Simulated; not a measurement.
**Y2I3: one candidate structure**

Where does Y2I3 go from the start given, A-type sesquioxide type (P-3m1, No. 164)?

Computed with an electronic-structure code (DFT PBE, scalar-relativistic, plane waves, PAW, unless a step's input says otherwise).

1 further run of the same task is left out (it didn't finish).

## 1. Starting point

It takes space group P-3m1 (No. 164, trigonal). Conventional cell: a = 5.083 Å, b = 5.083 Å, c = 7.908 Å, α = 90.00°, β = 90.00°, γ = 120.00°. Y (site symmetry 3m) has 7 I at 3.06 to 3.52 Å as nearest neighbours. I (site symmetry -3m) has 6 Y at 3.52 Å as nearest neighbours. I (site symmetry 3m) has 4 Y at 3.06 to 3.16 Å as nearest neighbours.

Structure file:

```
Y I
1.0
     5.08265    0.00000    0.00000
    -2.54132    4.40170    0.00000
     0.00000    0.00000    7.90778
Y I
2 3
Direct
  0.33333 0.66667 0.24500
  0.66667 0.33333 0.75500
  0.00000 0.00000 0.00000
  0.33333 0.66667 0.64500
  0.66667 0.33333 0.35500
```

## 2. Probe: one point at the start

Input file input.yaml:

```yaml
crystal:
  lattice:
    - [5.082648603, 0.0, 0.0]
    - [-2.5413243015, 4.4017028087, 0.0]
    - [0.0, 0.0, 7.9077756183]
  atoms:
    - { symbol: "Y", position: [0.3333333333, 0.6666666667, 0.245] }
    - { symbol: "Y", position: [0.6666666667, 0.3333333333, 0.755] }
    - { symbol: I, position: [0.0, 0.0, 0.0] }
    - { symbol: I, position: [0.3333333333, 0.6666666667, 0.645] }
    - { symbol: I, position: [0.6666666667, 0.3333333333, 0.355] }
basis:
  ecutwfc: 420
kpoints:
  mp_grid: { grid: [6, 6, 2] }
hamiltonian:
  xc: pbe
scf:
  occupations: { method: gaussian, width: 0.1 }
  lower_state_search: "off"
output:
  forces: true
  stress: true
  eigenvalues: true
```

On the command line:

```console
dft run input.yaml --threads 1 --pin off --max-ram 2560MiB --backend cpu --events-out ev --progress --plain --runs-dir out
```

What it wrote (excerpt; [...] marks lines left out):

```text
[...]
SCF converged after 8 iterations
Free energy (F): -30239.193276 eV
[...]
E sigma→0 (E₀):  -30239.174282 eV
Entropy (-TS):   -0.037988 eV (-7.598 meV/atom)
Fermi energy:    10.061061 eV
[...]
--- Forces (eV/Å), atoms counted from 1 ---
  atom   1  Y     -0.00000000     0.00000000    -0.81937684
  atom   2  Y      0.00000000    -0.00000000     0.81937684
  atom   3  I      0.00000000     0.00000000     0.00000000
  atom   4  I      0.00000000     0.00000000     0.07293048
  atom   5  I      0.00000000    -0.00000000    -0.07293048
[...]
--- Stress (GPa, compression-positive) ---
        0.307142       0.000000      -0.000000
        0.000000       0.307142       0.000000
       -0.000000       0.000000      -0.849379
  P = ⅓ Tr σ = -0.0784 GPa (-0.784 kbar)
--- Band table (eV; the first three rows and the last of 14) ---
[...]
```

It took 5.8 s on 1 thread of Arm Neoverse V2, shared host; peak memory 0.43 GiB.

From the probe: pressure -0.1 GPa, largest force 0.82 eV/Å, gap on this mesh none (metal). Stress or forces are large, so a loose relaxation on a coarse mesh comes first.

## 3. A loose first relaxation

input.yaml: that of step 2 with these lines changed.

```diff
@@ -24 +24,6 @@
   eigenvalues: true
+relax:
+  adjacent_minimum: "off"
+  f_tol: 0.04
+  max_steps: 70
+  cell: { stress_tol: 0.4 }
```

On the command line:

```console
dft run input.yaml --threads 1 --pin off --max-ram 2560MiB --backend cpu --events-out ev --progress --plain --runs-dir out
```

What it wrote:

```text
Warning: RAYON_NUM_THREADS=1 ignored (pool sized by the plan → 1); use --threads N
Engine: dft, aarch64-unknown-linux-gnu
Pseudopotentials: kind: paw
Pseudopotential: Y, paw, valence charge 11, recommended cutoff 420 eV (normal), Y.paw
Pseudopotential: I, paw, valence charge 17, recommended cutoff 420 eV (normal), I.paw
Functional definition: PBE
  parameter kappa = 0.804
  parameter beta = 0.06672455060314922
  exchange = pbe_x(kappa = kappa, mu = beta*pi^2/3)
  correlation = pbe_c(beta = beta)
Crystal: 5 atoms, lattice volume = 176.915 Å³
Basis set: ecut = 420 eV, 3489 PW (Γ), exchange–correlation on 72×72×108 points (8 copies of the dense FFT grid, shifted against one another)
Bands: 44, of which v1, the nominal top of the filled ones, is band 37 counted from 1 (36 counted from 0)
Symmetry: 12 space group operations
Space group: P-3m1 (ITA 164), of the structure as read, at distance tolerance 5.6e-5 Å
k-points: 14 of 72
Non-local potential: Y, projectors of the file, l = 0: 3, l = 1: 2, l = 2: 2, l = 3: 1
Non-local potential: I, projectors of the file, l = 0: 2, l = 1: 2, l = 2: 2, l = 3: 2
PAW form: soft (Blöchl's): semilocal exchange-correlation on the pseudo side does not see the compensation charge
PAW one-centre angular grid: Y, 590 points (default); XC on 64 Gauss nodes
PAW one-centre angular grid: I, 590 points (default); XC on 64 Gauss nodes
Initial density: superposition of atomic densities (neutral atoms: chi_scale 0, normalization atom), corrected by the library's trained network
Initial wavefunctions: pseudopotential atomic-orbital guess
Functional: x = pbe(κ = 0.804, μ = 0.2195149727645171), c = pbe(β = 0.06672455060314922)
SCF iter   1: F=—  HF=-30239.197769 eV  |F-HF|=—  |Δ(HF+E_count)|=         —  Δρ=2.60e-3  dr2=2.20e-2  ethr=1.77e-3  ⟨swp⟩=6.9  Hψ=2608  notcnv=0
preconditioner: auto → LDOS  [metal: Δε(μ)=0.009 eV  Ē_g=5.511 eV  σ=0.100 eV  W_gap=0.05  n_scr=34 (ndim 8)  ℏωp=12.8 eV  f_vac=0.033  D(μ)=7.52/eV (n_scr^D=54)  β→1.0]
SCF iter   2: F=—  HF=-30239.193339 eV  |F-HF|=—  |Δ(HF+E_count)|=   4.43e-3  Δρ=1.25e-3  dr2=3.60e-3  ethr=3.01e-5  ⟨swp⟩=2.1  Hψ=1037  notcnv=0
SCF iter   3: F=—  HF=-30239.193448 eV  |F-HF|=—  |Δ(HF+E_count)|=   1.09e-4  Δρ=6.12e-4  dr2=1.13e-3  ethr=4.93e-6  ⟨swp⟩=2.0  Hψ=1114  notcnv=0
SCF iter   4: F=—  HF=-30239.193345 eV  |F-HF|=—  |Δ(HF+E_count)|=   1.03e-4  Δρ=3.46e-4  dr2=3.63e-4  ethr=1.54e-6  ⟨swp⟩=2.0  Hψ=1114  notcnv=0
SCF iter   5: F=—  HF=-30239.193286 eV  |F-HF|=—  |Δ(HF+E_count)|=   5.93e-5  Δρ=1.15e-4  dr2=5.62e-5  ethr=4.97e-7  ⟨swp⟩=2.0  Hψ=1027  notcnv=0
SCF iter   6: F=—  HF=-30239.193277 eV  |F-HF|=—  |Δ(HF+E_count)|=   8.92e-6  Δρ=5.11e-5  dr2=7.02e-6  ethr=7.70e-8  ⟨swp⟩=2.1  Hψ=903  notcnv=0
SCF iter   7: F=—  HF=-30239.193276 eV  |F-HF|=—  |Δ(HF+E_count)|=   1.34e-6  Δρ=1.47e-5  dr2=6.93e-7  ethr=9.62e-9  ⟨swp⟩=2.4  Hψ=1124  notcnv=0
SCF iter   8: F=-30239.193276 eV  HF=-30239.193276 eV  |F-HF|=2.54e-8  |Δ(HF+E_count)|=   2.13e-8  Δρ=4.28e-6  dr2=7.18e-8  ethr=1.37e-10  ⟨swp⟩=9.8  Hψ=2977  notcnv=0
SCF 1 converged in 8 iterations: F = -30239.193276 eV  dr2 = 7.18e-8
relax step   1: F+E_penalty+E_count = -30239.19327569 eV  Δ(F+E_penalty+E_count) = +0.000e0 eV  max|allowed force component| = 8.194e-1 eV/Å  Δτ_max = 0.0000 Å  P = -0.078 GPa  Ω = 176.915 Å³  (8 SCF iters, dr2 threshold 1.00e-7 eV, accepted)
Crystal: 5 atoms, lattice volume = 174.899 Å³
Basis set: ecut = 420 eV, 3451 PW (Γ), exchange–correlation on 72×72×108 points (8 copies of the dense FFT grid, shifted against one another)
Initial density: handed on by an earlier stage of this run
Initial wavefunctions: those handed on with the density
iter 1 solved again at ethr=2.42e-3 eV; its pass at ethr=3.10e-3 eV (dr2=1.77e0 eV) is discarded
SCF iter   1: F=—  HF=-30239.944357 eV  |F-HF|=—  |Δ(HF+E_count)|=         —  Δρ=1.30e-2  dr2=1.77e0  ethr=2.42e-3  ⟨swp⟩=1.0  Hψ=3585  notcnv=0
preconditioner: auto → LDOS  [metal: Δε(μ)=0.094 eV  Ē_g=5.422 eV  σ=0.100 eV  W_gap=0.45  n_scr=34 (ndim 8)  ℏωp=12.9 eV  f_vac=0.034  D(μ)=4.61/eV (n_scr^D=34)  β→1.0]
SCF iter   2: F=—  HF=-30239.666077 eV  |F-HF|=—  |Δ(HF+E_count)|=   2.78e-1  Δρ=1.07e-2  dr2=3.69e-1  ethr=2.42e-3  ⟨swp⟩=4.0  Hψ=1164  notcnv=0
SCF iter   3: F=—  HF=-30239.588282 eV  |F-HF|=—  |Δ(HF+E_count)|=   7.78e-2  Δρ=2.95e-3  dr2=4.45e-2  ethr=5.06e-4  ⟨swp⟩=3.0  Hψ=1264  notcnv=0  defer=17
SCF iter   4: F=—  HF=-30239.581358 eV  |F-HF|=—  |Δ(HF+E_count)|=   6.92e-3  Δρ=1.05e-3  dr2=5.09e-3  ethr=6.10e-5  ⟨swp⟩=2.1  Hψ=948  notcnv=0  defer=17
SCF iter   5: F=—  HF=-30239.580770 eV  |F-HF|=—  |Δ(HF+E_count)|=   5.88e-4  Δρ=4.61e-4  dr2=6.84e-4  ethr=6.98e-6  ⟨swp⟩=2.4  Hψ=1035  notcnv=0  defer=17
SCF iter   6: F=—  HF=-30239.580725 eV  |F-HF|=—  |Δ(HF+E_count)|=   4.50e-5  Δρ=1.49e-4  dr2=8.04e-5  ethr=9.38e-7  ⟨swp⟩=2.1  Hψ=940  notcnv=0  defer=17
SCF iter   7: F=—  HF=-30239.580740 eV  |F-HF|=—  |Δ(HF+E_count)|=   1.53e-5  Δρ=5.11e-5  dr2=8.89e-6  ethr=1.10e-7  ⟨swp⟩=2.4  Hψ=888  notcnv=0  defer=17
SCF iter   8: F=—  HF=-30239.580740 eV  |F-HF|=—  |Δ(HF+E_count)|=   3.60e-7  Δρ=1.40e-5  dr2=5.50e-7  ethr=1.22e-8  ⟨swp⟩=3.1  Hψ=1072  notcnv=0  defer=17
SCF iter   9: F=-30239.580740 eV  HF=-30239.580740 eV  |F-HF|=9.28e-10  |Δ(HF+E_count)|=   4.94e-8  Δρ=5.21e-6  dr2=7.13e-8  ethr=6.85e-10  ⟨swp⟩=12.1  Hψ=2693  notcnv=0
SCF 2 converged in 9 iterations: F = -30239.580740 eV  dr2 = 7.13e-8
relax step   2: F+E_penalty+E_count = -30239.58074043 eV  Δ(F+E_penalty+E_count) = -3.875e-1 eV  max|allowed force component| = 1.037e0 eV/Å  Δτ_max = 0.1962 Å  P = -0.967 GPa  Ω = 174.899 Å³  energy of the carried Pulay correction = +1.558e-4 eV  (9 SCF iters, dr2 threshold 5.00e-7 eV, accepted)
Crystal: 5 atoms, lattice volume = 171.865 Å³
Basis set: ecut = 420 eV, 3403 PW (Γ), exchange–correlation on 72×72×108 points (8 copies of the dense FFT grid, shifted against one another)
iter 1 solved again at ethr=1.37e-3 eV; its pass at ethr=3.10e-3 eV (dr2=1.00e0 eV) is discarded
SCF iter   1: F=—  HF=-30240.231034 eV  |F-HF|=—  |Δ(HF+E_count)|=         —  Δρ=1.09e-2  dr2=1.01e0  ethr=1.37e-3  ⟨swp⟩=1.0  Hψ=3262  notcnv=0
preconditioner: auto → LDOS  [metal: Δε(μ)=0.070 eV  Ē_g=5.446 eV  σ=0.100 eV  W_gap=0.37  n_scr=34 (ndim 8)  ℏωp=13.0 eV  f_vac=0.047  D(μ)=3.26/eV (n_scr^D=22)  β→1.0]
SCF iter   2: F=—  HF=-30240.056702 eV  |F-HF|=—  |Δ(HF+E_count)|=   1.74e-1  Δρ=9.18e-3  dr2=2.64e-1  ethr=1.37e-3  ⟨swp⟩=4.1  Hψ=1184  notcnv=0
SCF iter   3: F=—  HF=-30239.999537 eV  |F-HF|=—  |Δ(HF+E_count)|=   5.72e-2  Δρ=2.54e-3  dr2=2.43e-2  ethr=3.61e-4  ⟨swp⟩=3.0  Hψ=1335  notcnv=0  defer=18
SCF iter   4: F=—  HF=-30239.995016 eV  |F-HF|=—  |Δ(HF+E_count)|=   4.52e-3  Δρ=7.57e-4  dr2=1.93e-3  ethr=3.33e-5  ⟨swp⟩=2.0  Hψ=1043  notcnv=0  defer=18
SCF iter   5: F=—  HF=-30239.994808 eV  |F-HF|=—  |Δ(HF+E_count)|=   2.09e-4  Δρ=2.56e-4  dr2=1.46e-4  ethr=2.64e-6  ⟨swp⟩=2.2  Hψ=880  notcnv=0  defer=18
SCF iter   6: F=—  HF=-30239.994858 eV  |F-HF|=—  |Δ(HF+E_count)|=   5.02e-5  Δρ=5.55e-5  dr2=5.09e-6  ethr=2.00e-7  ⟨swp⟩=3.0  Hψ=1256  notcnv=0  defer=18
SCF iter   7: F=—  HF=-30239.994862 eV  |F-HF|=—  |Δ(HF+E_count)|=   3.99e-6  Δρ=1.45e-5  dr2=5.63e-7  ethr=6.85e-10  ⟨swp⟩=13.3  Hψ=3039  notcnv=0
SCF iter   8: F=-30239.994862 eV  HF=-30239.994862 eV  |F-HF|=2.06e-8  |Δ(HF+E_count)|=   1.56e-8  Δρ=4.87e-6  dr2=6.52e-8  ethr=6.85e-10  ⟨swp⟩=5.7  Hψ=2214  notcnv=0
SCF 3 converged in 8 iterations: F = -30239.994862 eV  dr2 = 6.52e-8
relax step   3: F+E_penalty+E_count = -30239.99486180 eV  Δ(F+E_penalty+E_count) = -4.141e-1 eV  max|allowed force component| = 8.464e-1 eV/Å  Δτ_max = 0.1950 Å  P = -1.007 GPa  Ω = 171.865 Å³  energy of the carried Pulay correction = +3.938e-4 eV  (8 SCF iters, dr2 threshold 5.00e-7 eV, accepted)
[... 13 lines left out ...]
relax step   4: F+E_penalty+E_count = -30240.24142192 eV  Δ(F+E_penalty+E_count) = -2.466e-1 eV  max|allowed force component| = 3.171e-1 eV/Å  Δτ_max = 0.1961 Å  P = +0.042 GPa  Ω = 167.076 Å³  energy of the carried Pulay correction = +7.779e-4 eV  (8 SCF iters, dr2 threshold 5.00e-7 eV, accepted)
[... 12 lines left out ...]
relax step   5: F+E_penalty+E_count = -30240.33602052 eV  Δ(F+E_penalty+E_count) = -9.460e-2 eV  max|allowed force component| = 2.985e-1 eV/Å  Δτ_max = 0.0857 Å  P = -0.083 GPa  Ω = 167.276 Å³  energy of the carried Pulay correction = +7.617e-4 eV  (7 SCF iters, dr2 threshold 5.00e-7 eV, accepted)
[... 13 lines left out ...]
relax step   6: F+E_penalty+E_count = -30240.43490324 eV  Δ(F+E_penalty+E_count) = -9.888e-2 eV  max|allowed force component| = 1.343e-1 eV/Å  Δτ_max = 0.1629 Å  P = +0.276 GPa  Ω = 169.142 Å³  energy of the carried Pulay correction = +6.109e-4 eV  (8 SCF iters, dr2 threshold 5.00e-7 eV, accepted)
[... 11 lines left out ...]
relax step   7: F+E_penalty+E_count = -30240.43922372 eV  Δ(F+E_penalty+E_count) = -4.320e-3 eV  max|allowed force component| = 1.209e-1 eV/Å  Δτ_max = 0.1141 Å  P = +0.177 GPa  Ω = 171.920 Å³  energy of the carried Pulay correction = +3.894e-4 eV  (6 SCF iters, dr2 threshold 5.00e-7 eV, accepted)
[... 11 lines left out ...]
relax step   8: F+E_penalty+E_count = -30240.44514122 eV  Δ(F+E_penalty+E_count) = -5.917e-3 eV  max|allowed force component| = 6.228e-2 eV/Å  Δτ_max = 0.0042 Å  P = -0.060 GPa  Ω = 174.218 Å³  energy of the carried Pulay correction = +2.089e-4 eV  (6 SCF iters, dr2 threshold 5.00e-7 eV, accepted)
[... 10 lines left out ...]
relax step   9: F+E_penalty+E_count = -30240.44605323 eV  Δ(F+E_penalty+E_count) = -9.120e-4 eV  max|allowed force component| = 1.952e-2 eV/Å  Δτ_max = 0.0173 Å  P = +0.007 GPa  Ω = 173.827 Å³  energy of the carried Pulay correction = +2.395e-4 eV  (6 SCF iters, dr2 threshold 2.42e-7 eV, accepted)
Basis set: ecut = 420 eV, 3391 PW (Γ), exchange–correlation on 72×72×100 points (8 copies of the dense FFT grid, shifted against one another)
Initial wavefunctions: pseudopotential atomic-orbital guess (no wavefunctions were taken with the density)
iter 1 solved again at ethr=1.45e-7 eV; its pass at ethr=3.10e-3 eV (dr2=1.06e-4 eV) is discarded
SCF iter   1: F=—  HF=-30240.429788 eV  |F-HF|=—  |Δ(HF+E_count)|=         —  Δρ=6.30e-4  dr2=2.30e-5  ethr=1.45e-7  ⟨swp⟩=4.5  Hψ=4216  notcnv=0
preconditioner: auto → LDOS  [metal: Δε(μ)=0.060 eV  Ē_g=8.057 eV  σ=0.100 eV  W_gap=0.31  n_scr=34 (ndim 8)  ℏωp=14.6 eV  f_vac=0.090  D(μ)=5.36/eV (n_scr^D=34)  β→1.0]
SCF iter   2: F=—  HF=-30240.445804 eV  |F-HF|=—  |Δ(HF+E_count)|=   1.60e-2  Δρ=3.62e-5  dr2=7.91e-6  ethr=3.15e-8  ⟨swp⟩=3.0  Hψ=935  notcnv=0
SCF iter   3: F=—  HF=-30240.445799 eV  |F-HF|=—  |Δ(HF+E_count)|=   5.52e-6  Δρ=2.10e-5  dr2=6.52e-7  ethr=1.08e-8  ⟨swp⟩=2.9  Hψ=1141  notcnv=0
SCF iter   4: F=—  HF=-30240.445804 eV  |F-HF|=—  |Δ(HF+E_count)|=   5.73e-6  Δρ=1.04e-5  dr2=3.49e-7  ethr=8.94e-10  ⟨swp⟩=2.0  Hψ=1060  notcnv=0
SCF iter   5: F=—  HF=-30240.445805 eV  |F-HF|=—  |Δ(HF+E_count)|=   6.41e-7  Δρ=3.58e-6  dr2=5.96e-8  ethr=4.77e-10  ⟨swp⟩=2.0  Hψ=1053  notcnv=0
SCF iter   6: F=—  HF=-30240.445805 eV  |F-HF|=—  |Δ(HF+E_count)|=   2.63e-9  Δρ=9.44e-7  dr2=5.25e-9  ethr=8.17e-11  ⟨swp⟩=3.0  Hψ=1166  notcnv=0
SCF iter   7: F=-30240.445805 eV  HF=-30240.445805 eV  |F-HF|=1.46e-11  |Δ(HF+E_count)|=  1.89e-10  Δρ=3.11e-7  dr2=3.52e-10  ethr=4.38e-12  ⟨swp⟩=7.6  Hψ=2416  notcnv=0
SCF 10 converged in 7 iterations: F = -30240.445805 eV  dr2 = 3.52e-10
relax step  10: F+E_penalty+E_count = -30240.44580499 eV  Δ(F+E_penalty+E_count) = +2.482e-4 eV  max|allowed force component| = 1.961e-2 eV/Å  Δτ_max = 0.0000 Å  P = +0.004 GPa  Ω = 173.827 Å³  stress off target by 4.78e-3 GPa  SCF on the basis re-selected at this cell (its energy is not comparable with the rows above)  (7 SCF iters)
basis re-selected at this cell: Δ(F+E_penalty+E_count) = +2.482e-4 eV, ΔP = -0.003 GPa vs the last step (what re-selecting the basis moved, of the pressure what is left beyond the Pulay correction that the steps carried, after the strain that the cell walked since its last selection, with what the two solves' SCF thresholds leave and, on support functions, any second-order correction that the steps lacked; it is no measure of the basis error at this ecutwfc). The dense FFT grid was sized anew with the basis: this SCF ran on 36×36×50 points, the steps before it on 36×36×54, so part of this shift can come from that change (see relax.cell in the input reference). This SCF's stress stands 4.78e-3 GPa from its target on what of the cell is left free (relax.cell.stress_tol is 4.00e-1 GPa) and its largest allowed force component is 1.96e-2 eV/Å (relax.f_tol is 4.00e-2 eV/Å): within both
SCF converged after 7 iterations
Free energy (F): -30240.445805 eV
Harris-Foulkes:  -30240.445805 eV  (|F-HF|=1.46e-11)
Internal energy: -30240.419005 eV  (E = F + TS)
E sigma→0 (E₀):  -30240.432405 eV
Entropy (-TS):   -0.026800 eV (-5.360 meV/atom)
Fermi energy:    9.725204 eV
--- Per-component energies (eV) ---
  E_band       = -1323.950445
  E_kinetic    = 1181.581422
  E_local      = -7544.199120  (includes V_loc(G=0)·N_el)
  E_nonlocal   = -170.850119
  E_hartree    = 3677.427012
  E_xc         = -732.375923
  E_vxc        = -786.355281  (∫ρ·V_xc dr)
  E_paw        = -20101.379967  (= ΣΔE_a)
  E_vpaw       = -1358.982323  (= ΣTr[D̂ρ^β])
  E_aug_tail   = -0.000037  (compensation charges beyond the density's cutoff)
  E_ewald      = -6550.622273
  E_smearing   = -0.026800  (= −TS)
  E_closure    = 0.000000  (closes the sum)
  Σ components = -30240.445805   (vs F -30240.445805, Δ=0.00e0)
--- Forces (eV/Å), atoms counted from 1 ---
  atom   1  Y      0.00000000    -0.00000000     0.01960780
  atom   2  Y     -0.00000000     0.00000000    -0.01960780
  atom   3  I      0.00000000     0.00000000     0.00000000
  atom   4  I     -0.00000000     0.00000000     0.01338988
  atom   5  I      0.00000000    -0.00000000    -0.01338988
  max |Σ_I F_I| component: 4.63e-18 eV/Å
--- Stress (GPa, compression-positive) ---
        0.004780       0.000000       0.000000
        0.000000       0.004780      -0.000000
        0.000000      -0.000000       0.002501
  P = ⅓ Tr σ = 0.0040 GPa (0.040 kbar)
--- Band table (eV; the first three rows and the last of 14) ---
  k-point 0: bands = ["-37.3679", "-37.3679", "-37.3162", "-37.3162", "-37.2945", "-36.9349", "-36.9347", "-36.9286", "-36.9286", "-36.9282", "-36.9282", "-36.9165", "-36.9165", "-36.9164", "-36.9164", "-33.8209", "-33.7924", "-13.9217", "-13.8807", "-13.8807", "-13.8291", "-13.7749", "-13.7749", "-5.5112", "-4.4416", "-4.3709", "3.7509", "3.7509", "4.3878", "4.6362", "5.0658", "5.0658", "6.2260", "6.2260", "6.4368", "9.1288", "9.1288", "10.1434", "10.2451", "11.2989", "11.2989", "11.9663", "12.1576", "12.1576"]
  k-point 1: bands = ["-37.3679", "-37.3679", "-37.3162", "-37.3162", "-37.2945", "-36.9348", "-36.9347", "-36.9286", "-36.9286", "-36.9282", "-36.9282", "-36.9165", "-36.9165", "-36.9164", "-36.9164", "-33.8209", "-33.7924", "-13.9206", "-13.8806", "-13.8806", "-13.8311", "-13.7750", "-13.7750", "-5.4355", "-4.7302", "-4.1336", "3.6989", "3.6989", "3.9284", "5.3701", "5.3904", "5.3904", "5.5511", "5.8235", "5.8235", "9.4256", "9.4256", "11.3991", "11.7723", "11.7723", "11.8629", "12.1346", "12.2690", "12.2690"]
  k-point 2: bands = ["-37.3679", "-37.3679", "-37.3162", "-37.3162", "-37.2944", "-36.9349", "-36.9347", "-36.9286", "-36.9286", "-36.9283", "-36.9282", "-36.9165", "-36.9165", "-36.9164", "-36.9164", "-33.8191", "-33.7939", "-13.9270", "-13.9037", "-13.8881", "-13.8126", "-13.7735", "-13.7694", "-5.4138", "-4.4430", "-4.4265", "3.5831", "3.8154", "4.1239", "5.0643", "5.0957", "5.3802", "5.6756", "6.0747", "6.2987", "9.2958", "9.4251", "10.3110", "10.6459", "10.8872", "11.4854", "11.6132", "11.8565", "12.0525"]
  k-point 13: bands = ["-37.3680", "-37.3680", "-37.3162", "-37.3162", "-37.2944", "-36.9348", "-36.9348", "-36.9287", "-36.9285", "-36.9285", "-36.9282", "-36.9165", "-36.9165", "-36.9165", "-36.9163", "-33.8060", "-33.8060", "-13.9400", "-13.9400", "-13.9370", "-13.7732", "-13.7732", "-13.7543", "-5.0253", "-4.5299", "-4.5299", "3.2339", "3.2339", "3.8103", "5.3874", "5.3874", "5.5713", "5.7778", "5.7778", "6.0397", "9.5260", "10.3485", "10.3485", "11.3223", "11.4840", "11.4840", "11.6551", "12.3490", "12.3490"]
--- Relaxed structure (9 steps of the walk, 9 accepted, 1 SCFs on fresh bases) ---
  F+E_penalty+E_count = -30240.44580499 eV   max|allowed force component| = 1.961e-2 eV/Å   (the final SCF, on the basis selected at the relaxed cell)
  cell:  # Å, volume = 173.8269 Å³
    - [5.234987951127882, 1.2787243941761065e-33, -3.9524208547261466e-33]
    - [-2.617493975563941, 4.533632554182195, 9.426044784168319e-33]
    - [-6.872774812572273e-33, 1.193692467446763e-32, 7.324112473927948]
  atoms:
    - { symbol: Y, position: [0.33333333333333337, 0.6666666666666667, 0.13779017877989677] }
    - { symbol: Y, position: [0.6666666666666666, 0.33333333333333337, 0.8622098212201033] }
    - { symbol: I, position: [3.0849905892793593e-34, -1.8960154259337044e-35, 7.019818708916722e-19] }
    - { symbol: I, position: [0.33333333333333337, 0.6666666666666667, 0.6919775308335276] }
    - { symbol: I, position: [0.6666666666666666, 0.33333333333333337, 0.3080224691664727] }
```

It took 67 s on 1 thread of Arm Neoverse V2, shared host; peak memory 0.46 GiB.

The steps of the relaxation:

```csv
step,E - E(step 1) (eV/cell),largest force component (eV/Å),pressure (GPa),volume (Å³)
1,0.0000,0.8194,-0.08,176.92
2,-0.3875,1.0375,-0.97,174.90
3,-0.8016,0.8464,-1.01,171.87
4,-1.0481,0.3171,0.04,167.08
5,-1.1427,0.2985,-0.08,167.28
6,-1.2416,0.1343,0.28,169.14
7,-1.2459,0.1209,0.18,171.92
8,-1.2519,0.0623,-0.06,174.22
9,-1.2528,0.0195,0.01,173.83
10,-1.2525,0.0196,0.00,173.83
```

Step 1 is the start. Step 10 repeats the geometry before it on a plane-wave basis chosen anew for that cell, so its energy need not be comparable with the rows above.

|  | before | after | change |
| --- | --- | --- | --- |
| a (Å) | 5.083 | 5.235 | +3.0 % |
| b (Å) | 5.083 | 5.235 | +3.0 % |
| c (Å) | 7.908 | 7.324 | -7.4 % |
| volume (Å³/atom) | 35.38 | 34.77 | -1.7 % |
| shortest distance (Å) | 3.061 | 3.186 | +4.1 % |
| space group (0.01 Å) | P-3m1 | P-3m1 | same |

Forces and stress were held to the start's 12 operations: a distortion of lower symmetry was not tested.

(Continued in part 2 of 2.)
